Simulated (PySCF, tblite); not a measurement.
# CH₁₂GeOSi₃: geometry, infrared bands and NMR shifts

Wanted: the infrared bands and NMR shifts of CH₁₂GeOSi₃ (`[SiH3][SiH]([SiH3])O[CH2][GeH3]`), by calculation.

Programs: tblite 0.8.0 and PySCF 2.14.0, with density-fitted response routines of our own. Each step states its level of theory. These are calculated values for one molecule in the gas phase, unless marked as measured. Atoms are numbered from 0 throughout.

### 1 Starting geometry

18 atoms, charge 0, multiplicity 1; geometry from: force field or distance geometry start.

Bonds of the start (Å): Si0–Si1 2.22, Si1–Si2 2.22, Si1–O3 1.72, O3–C4 1.40, C4–Ge5 1.95, Si0–H6 1.49, Si0–H7 1.48, Si0–H8 1.47, Si1–H9 1.46, Si2–H10 1.47, Si2–H11 1.48, Si2–H12 1.46, C4–H13 1.11, C4–H14 1.12, Ge5–H15 1.56, Ge5–H16 1.55, Ge5–H17 1.56.

### 2 Relaxing the molecule with GFN2-xTB

Job settings and geometry (Å):

```
{"job": {"kind": "relax", "xc": "GFN2-xTB", "basis": "xTB"}, "charge": 0, "multiplicity": 1}
Si    -0.413300     2.257600    -0.263100
Si    -0.615600     0.064700    -0.503800
Si    -2.730500    -0.601100    -0.670800
O      0.064300    -0.702200     0.875500
C      1.119700    -1.488800     0.412800
Ge     2.482500    -0.433900    -0.497800
H     -1.737700     2.943400    -0.315700
H      0.192500     2.668200     1.021400
H      0.393400     2.792900    -1.375100
H      0.051500    -0.360800    -1.729900
H     -2.719000    -2.044500    -0.951500
H     -3.444200    -0.454100     0.615100
H     -3.465300     0.072800    -1.737000
H      1.543000    -2.129600     1.208400
H      0.644200    -2.106500    -0.392600
H      3.566300     0.088200     0.494600
H      1.907300     0.820100    -1.197100
H      3.152300    -1.380100    -1.534700
```

The run is started by

```bash
OMP_NUM_THREADS=1 python probes_run.py task.json out
```

One launch serves the whole session: the jobs run in the order shown.

Output:

```text
step      E/eV     max force
  0    -528.18708    1.878
  1    -528.39189    0.927
  2    -528.52627    1.203
  3    -528.59495    1.084
  4    -528.72128    0.750
  5    -528.77394    0.688
  6    -528.85661    0.684
  7    -528.89249    0.526
  8    -528.93237    0.588
  9    -528.96652    0.605
 10    -529.00537    0.677
 11    -529.03331    0.631
 12    -529.05546    0.362
 13    -529.07131    0.254
 14    -529.08163    0.285
 15    -529.08905    0.234
 16    -529.09460    0.163
 17    -529.09955    0.224
 18    -529.10489    0.221
 19    -529.10942    0.217
 20    -529.11274    0.154
 21    -529.11558    0.160
 22    -529.11878    0.174
 23    -529.12270    0.177
 24    -529.12643    0.173
 25    -529.12907    0.103
 26    -529.13106    0.128
 27    -529.13349    0.154
 28    -529.13644    0.129
 29    -529.13892    0.099
 30    -529.14030    0.072
 31    -529.14117    0.083
 32    -529.14218    0.101
 33    -529.14340    0.094
 34    -529.14448    0.068
 35    -529.14525    0.059
 36    -529.14595    0.065
 37    -529.14679    0.090
 38    -529.14778    0.091
 39    -529.14867    0.064
 40    -529.14928    0.067
 41    -529.14983    0.070
 42    -529.15058    0.111
 43    -529.15158    0.119
 44    -529.15259    0.076
 45    -529.15329    0.055
 46    -529.15368    0.045
 47    -529.15395    0.045
 48    -529.15423    0.040
 49    -529.15457    0.047
 50    -529.15495    0.054
 51    -529.15536    0.051
 52    -529.15576    0.042
 53    -529.15613    0.051
 54    -529.15647    0.049
 55    -529.15686    0.057
 56    -529.15733    0.068
 57    -529.15790    0.063
 58    -529.15853    0.077
 59    -529.15922    0.061
 60    -529.16000    0.074
 61    -529.16095    0.071
 62    -529.16210    0.079
 63    -529.16324    0.082
 64    -529.16415    0.062
 65    -529.16487    0.063
 66    -529.16558    0.077
 67    -529.16651    0.103
 68    -529.16791    0.115
 69    -529.16966    0.106
 70    -529.17150    0.098
 71    -529.17296    0.131
 72    -529.17505    0.155
 73    -529.17718    0.151
 74    -529.18046    0.109
 75    -529.18210    0.086
 76    -529.18333    0.119
 77    -529.18504    0.136
 78    -529.18780    0.132
 79    -529.19096    0.110
 80    -529.19296    0.087
 81    -529.19393    0.105
 82    -529.19494    0.115
 83    -529.19597    0.089
 84    -529.19791    0.061
 85    -529.19881    0.057
 86    -529.19962    0.057
 87    -529.20017    0.054
 88    -529.20072    0.048
 89    -529.20141    0.057
 90    -529.20210    0.061
 91    -529.20255    0.044
 92    -529.20295    0.039
 93    -529.20323    0.040
 94    -529.20357    0.044
 95    -529.20406    0.049
 96    -529.20474    0.077
 97    -529.20558    0.078
 98    -529.20659    0.085
 99    -529.20770    0.075
100    -529.20882    0.058
101    -529.20985    0.065
102    -529.21090    0.087
103    -529.21208    0.101
104    -529.21393    0.124
105    -529.21626    0.092
106    -529.21845    0.082
107    -529.21968    0.072
108    -529.22095    0.075
109    -529.22258    0.138
110    -529.22511    0.180
111    -529.22846    0.204
112    -529.23196    0.128
113    -529.23437    0.179
114    -529.23801    0.121
115    -529.24095    0.126
116    -529.24413    0.171
117    -529.24630    0.136
118    -529.24873    0.073
119    -529.24971    0.074
120    -529.25156    0.069
121    -529.25281    0.084
122    -529.25427    0.098
123    -529.25550    0.097
124    -529.25649    0.084
125    -529.25736    0.056
126    -529.25801    0.050
127    -529.25842    0.051
128    -529.25875    0.047
129    -529.25912    0.048
130    -529.25961    0.052
131    -529.26008    0.048
132    -529.26045    0.038
133    -529.26078    0.046
134    -529.26113    0.044
135    -529.26149    0.041
136    -529.26177    0.035
137    -529.26193    0.025
138    -529.26203    0.024
139    -529.26215    0.026
140    -529.26229    0.036
141    -529.26245    0.037
142    -529.26257    0.023
143    -529.26264    0.015
144    -529.26267    0.014
145    -529.26268    0.011
146    -529.26269    0.007
```

Relaxation path: (not every step is listed)

```
step  energy from step 0 (eV)  largest force (eV/Å)
   0                   0.0000                1.8778
   1                  -0.2048                0.9270
   2                  -0.3392                1.2026
   3                  -0.4079                1.0842
   4                  -0.5342                0.7504
   5                  -0.5869                0.6878
   6                  -0.6695                0.6839
   7                  -0.7054                0.5262
   8                  -0.7453                0.5878
  21                  -0.9285                0.1601
  34                  -0.9574                0.0684
  47                  -0.9669                0.0452
  60                  -0.9729                0.0742
  73                  -0.9901                0.1511
  86                  -1.0125                0.0568
  99                  -1.0206                0.0752
 112                  -1.0449                0.1275
 125                  -1.0703                0.0557
 138                  -1.0749                0.0239
 141                  -1.0754                0.0369
 142                  -1.0755                0.0226
 143                  -1.0756                0.0151
 144                  -1.0756                0.0137
 145                  -1.0756                0.0107
 146                  -1.0756                0.0073
```

Distances of close pairs at the start and the end, largest changes first:

```
   bond  before (Å)  after (Å)  change (Å)
Si0–Si1       2.215      2.330      +0.115
 Si1–O3       1.718      1.632      -0.087
Si1–Si2       2.224      2.309      +0.086
Ge5–H15       1.560      1.494      -0.066
Ge5–H17       1.555      1.499      -0.057
Ge5–H16       1.547      1.496      -0.051
 C4–Ge5       1.949      1.986      +0.037
 Si1–H9       1.459      1.489      +0.030
```

The end geometry stands in the next job.

### 3 Vibrational analysis with GFN2-xTB

Job settings and geometry (Å):

```
{"job": {"kind": "ir", "xc": "GFN2-xTB", "basis": "xTB"}, "charge": 0, "multiplicity": 1}
Si    -0.224829     2.159887    -0.358083
Si    -0.890548    -0.017893    -0.852893
Si    -3.051777    -0.640949    -0.328819
O     -0.082298    -1.135071     0.019484
C      1.225994    -1.587818    -0.093996
Ge     2.669651    -0.231932    -0.241771
H     -1.375301     3.060257    -0.499945
H      0.257657     2.333908     1.020343
H      0.838182     2.725903    -1.204103
H     -0.574692    -0.269241    -2.286496
H     -3.452924    -2.009456    -0.673357
H     -3.392400    -0.475370     1.087635
H     -3.953164     0.244475    -1.073326
H      1.432317    -2.211042     0.784600
H      1.302416    -2.245991    -0.971382
H      2.665767     0.771796     0.864166
H      2.624010     0.504090    -1.543505
H      3.973179    -0.969233    -0.189729
```

Output:

```text
mode    cm-1     km/mol
  1      10.0      0.74
  2      46.1      0.00
  3      59.0      0.20
  4      78.5      0.03
  5      95.7      1.71
  6     107.5      3.80
  7     119.8      0.58
  8     173.9      4.73
  9     195.7      8.84
 10     309.4     14.63
 11     376.9     11.08
 12     403.8     16.91
 13     415.6      9.68
 14     431.1     28.39
 15     447.7     38.38
 16     454.9     37.18
 17     480.2     98.64
 18     510.9      3.89
 19     605.3     85.36
 20     618.4    517.13
 21     694.5    191.74
 22     741.8     97.45
 23     762.1    196.85
 24     779.1    128.85
 25     782.0    787.33
 26     802.4     42.21
 27     809.4    122.16
 28     811.6    317.80
 29     821.3     84.62
 30     830.5    283.43
 31     859.3     39.40
 32     866.0     97.96
 33    1123.3    187.03
 34    1211.6     24.34
 35    1275.6     18.60
 36    1456.1      1.32
 37    1969.3    102.09
 38    1995.6    238.42
 39    2056.8    557.84
 40    2074.5    385.09
 41    2174.8    353.29
 42    2188.5    186.34
 43    2214.6    134.76
 44    2220.6    339.94
 45    2229.2    366.84
 46    2230.3    476.10
 47    2845.5     51.42
 48    2895.8     45.51
```

Which atoms move in the most intense modes:

```
cm⁻¹  km/mol                                  atoms
 618   517.1                      H9 63 %, Si1 13 %
 782   787.3  H11 16 %, H12 14 %, H7 13 %, H10 13 %
2057   557.8                     H17 52 %, H16 44 %
2074   385.1                     H15 72 %, H16 20 %
2175   353.3                                H8 87 %
2221   339.9                      H10 52 %, H6 30 %
2229   366.8                     H11 80 %, H10 10 %
2230   476.1                      H12 76 %, H6 15 %
```

### 4 Nuclear shieldings: PBE0/pcSseg-1

Same as in step 3 but for these lines:

```diff
@@ -1,2 +1,2 @@
-{"job": {"kind": "ir", "xc": "GFN2-xTB", "basis": "xTB"}, "charge": 0, "multiplicity": 1}
+{"job": {"kind": "nmr", "xc": "PBE0", "basis": "pcSseg-1"}, "charge": 0, "multiplicity": 1}
 Si    -0.224829     2.159887    -0.358083
```

Level: GIAO PBE0/pcSseg-1 NMR shielding, non-relativistic, gas phase.

Output:

```text
coarse grid: 66680 points
cycle   1  E = -3064.8692986733  dE = -4.310e-01  |g| = 1.049e+00  |ddm| = 3.804e+00
cycle   2  E = -3064.6717135944  dE =  1.976e-01  |g| = 1.420e+00  |ddm| = 2.015e+00
cycle   3  E = -3064.9694924488  dE = -2.978e-01  |g| = 2.660e-01  |ddm| = 1.684e+00
cycle   4  E = -3064.9819123618  dE = -1.242e-02  |g| = 6.528e-02  |ddm| = 2.724e-01
cycle   5  E = -3064.9823085614  dE = -3.962e-04  |g| = 9.131e-03  |ddm| = 4.872e-02
cycle   6  E = -3064.9823198393  dE = -1.128e-05  |g| = 2.288e-03  |ddm| = 1.045e-02
cycle   7  E = -3064.9823212067  dE = -1.367e-06  |g| = 7.320e-04  |ddm| = 3.255e-03
final grid: 135696 points
cycle   8  E = -3064.9823133606  dE =  1.828e-08  |g| = 8.954e-04  |ddm| = 2.354e-03
cycle   9  E = -3064.9823132141  dE =  1.465e-07  |g| = 1.168e-03  |ddm| = 1.969e-03
cycle  10  E = -3064.9823135727  dE = -3.587e-07  |g| = 6.952e-05  |ddm| = 1.133e-03
cycle  11  E = -3064.9823135736  dE = -8.672e-10  |g| = 1.480e-05  |ddm| = 6.768e-05
converged SCF energy = -3064.9823135736

GIAO shielding tensors (ppm)
atom      isotropic    diamagn.    paramagn.     s11        s22        s33       span
  0 Si     462.417     881.617    -419.200    442.466    460.352    484.433     41.967
  1 Si     360.798     881.588    -520.790    270.416    331.231    480.747    210.330
  2 Si     463.901     880.162    -416.261    436.541    469.947    485.217     48.675
  3 O      348.353     400.502     -52.150    278.592    379.673    386.793    108.201
  4 C      129.218     242.062    -112.844     87.950    110.020    189.685    101.735
  5 Ge    1582.451    2757.201   -1174.750   1509.668   1557.959   1679.724    170.056
  6 H       28.376      29.930      -1.554     24.456     26.362     34.310      9.855
  7 H       28.055      30.848      -2.793     24.843     26.885     32.436      7.593
  8 H       28.076      30.439      -2.363     24.443     27.156     32.628      8.185
  9 H       25.872      30.365      -4.493     23.674     24.292     29.651      5.977
 10 H       28.082      28.837      -0.755     24.572     25.933     33.741      9.169
 11 H       28.176      29.402      -1.226     24.816     26.396     33.315      8.499
 12 H       28.579      28.770      -0.191     25.134     26.337     34.265      9.131
 13 H       27.245      28.724      -1.479     20.754     27.858     33.124     12.370
 14 H       27.505      28.637      -1.132     21.033     28.376     33.107     12.074
 15 H       28.047      30.318      -2.271     21.247     24.278     38.615     17.369
 16 H       27.831      30.299      -2.468     21.536     24.042     37.915     16.379
 17 H       28.343      28.733      -0.390     21.718     22.397     40.914     19.196
```

Wall time 91 s (1 thread of Arm Neoverse N1, shared host); peak memory 0.88 GiB.

Shifts follow as δ = σ(reference) − σ, with reference shieldings (ppm) from runs at the same level and on the same kind of geometry: ¹H TMS 31.72, ¹³C TMS 186.9, ²⁹Si TMS 349.2, ¹⁷O H2O 336.1, ⁷³Ge GeMe4 1331. The references are single molecules in the gas phase, so shifts against H2O, NH3, PH3, H3PO4 or CFCl3 are not on the usual liquid scales and can be off by tens of ppm. Atoms listed in one row are averaged.

```
                    atoms                                environment  σ (ppm)  δ (ppm)
                       C4                 sp3 CH2 bonded to Ge and O    129.2     57.7
                       H9    hydrogen on a silicon bonded to O, 2 Si    25.87     5.84
                 H13, H14  hydrogen on an sp3 CH2 bonded to Ge and O    27.38     4.34
            H15, H16, H17        hydrogen on a germanium bonded to C    28.07     3.64
H6, H7, H8, H10, H11, H12         hydrogen on a silicon bonded to Si    28.22     3.49
                      Si1               silicon bonded to O, 2 Si, H    360.8    -11.6
                 Si0, Si2                  silicon bonded to Si, 3 H    463.2   -114.0
                       O3                     oxygen bonded to C, Si    348.4    -12.3
                      Ge5                 germanium bonded to C, 3 H     1582     -251
```

Charges from the same density, by scheme (e):

```
   atoms  Mulliken    IAO  Hirshfeld  ESP fit
Si0, Si2      0.16   0.26       0.20     0.11
     Si1      0.40   0.58       0.25     0.41
      O3     -0.63  -0.63      -0.23    -0.36
      C4     -0.12  -0.28      -0.07    -0.13
     Ge5      0.10   0.43       0.29     0.26
```

Mayer bond orders: Si0–Si1 0.85, Si1–Si2 0.93, Si1–O3 0.91, O3–C4 0.87, C4–Ge5 0.94.

The fields below are evaluated on a grid from the run's orbitals.

Frontier orbitals at PBE0/pcSseg-1, with the share of their density that lies nearest to each atom:

```
orbital  energy (eV)                                    lies on
   HOMO        -7.42  O3 33 %; Si0, Si1 about 11 % each; C4 9 %
   LUMO        -1.00  Si1 23 %; Si0, Si2 about 9 % each; H9 8 %
```

ELF in a plane through or near 7 of the atoms.

Ten even steps from '0' (0.00) to '9' (1.00):
```
0000000000000000000000000000
0000000000000000000000000000
0000000000000001452000000000
0000000000012117999400000000
0000000000266439999810000000
0000000000267115999600000000
0000000000035231673000000000
0000000121002104620001210000
0000001344101799851127873000
0001233232200241177449995000
0018998555531670186263862000
0029999313966666273580210000
0007999425254786114569710000
0000685001664265005999930000
0000000000342000004999930000
0000000000000000001588500000
0000000000000000000000000000
0000000000000000000000000000
0000000000000000000000000000
0000000000000000000000000000
```
The map spans 13.2 Å across and 11.3 Å up, centred on the molecule. Atoms in the plane (x, y in Å): Si0 (0.3, 2.2), Si2 (3.0, -0.7), O3 (0.0, -1.1), C4 (-1.3, -1.6), Ge5 (-2.7, -0.2), H6 (1.5, 3.0), H17 (-4.0, -0.9).

On the surface of density 0.002 e/bohr³ the electrostatic potential runs from -0.79 V near O3 to 1.16 V near H9.

### 5 Summary of results

```
                                                                quantity                       value
                               strongest single infrared mode (GFN2-xTB)        782 cm⁻¹, 787 km/mol
                                            zero-point energy (GFN2-xTB)               68.1 kcal/mol
                                  ¹³C shifts against TMS (PBE0/pcSseg-1)                    57.7 ppm
  ¹H shifts against TMS (PBE0/pcSseg-1, means over atoms taken as alike)  5.84, 4.34, 3.64, 3.49 ppm
²⁹Si shifts against TMS (PBE0/pcSseg-1, means over atoms taken as alike)           -11.6, -114.0 ppm
                                  ¹⁷O shifts against H2O (PBE0/pcSseg-1)                   -12.3 ppm
                               ⁷³Ge shifts against GeMe4 (PBE0/pcSseg-1)                    -251 ppm
                                   surface potential, least and greatest          -0.79 V and 1.16 V
```

**Reading.** The optimisation took 146 steps and gained 1.076 eV; among the close pairs (by a distance rule), Si0–Si1 changed most, from 2.215 to 2.330 Å. No mode is imaginary among the 48: a minimum at this level. Unscaled tight-binding wavenumbers are off by several per cent, some by more. Its intensities can rank the bands wrongly. At PBE0/pcSseg-1: The widest tensor belongs to Si1: span 210 ppm, with a paramagnetic part of -521 ppm. By nearest atom (PBE0/pcSseg-1), the HOMO sits on O3 33 %; Si0, Si1 about 11 % each and the LUMO on Si1 23 %; Si0, Si2 about 9 % each. Spin-orbit coupling is left out, which matters for shieldings and couplings at and beside the heavy atoms.
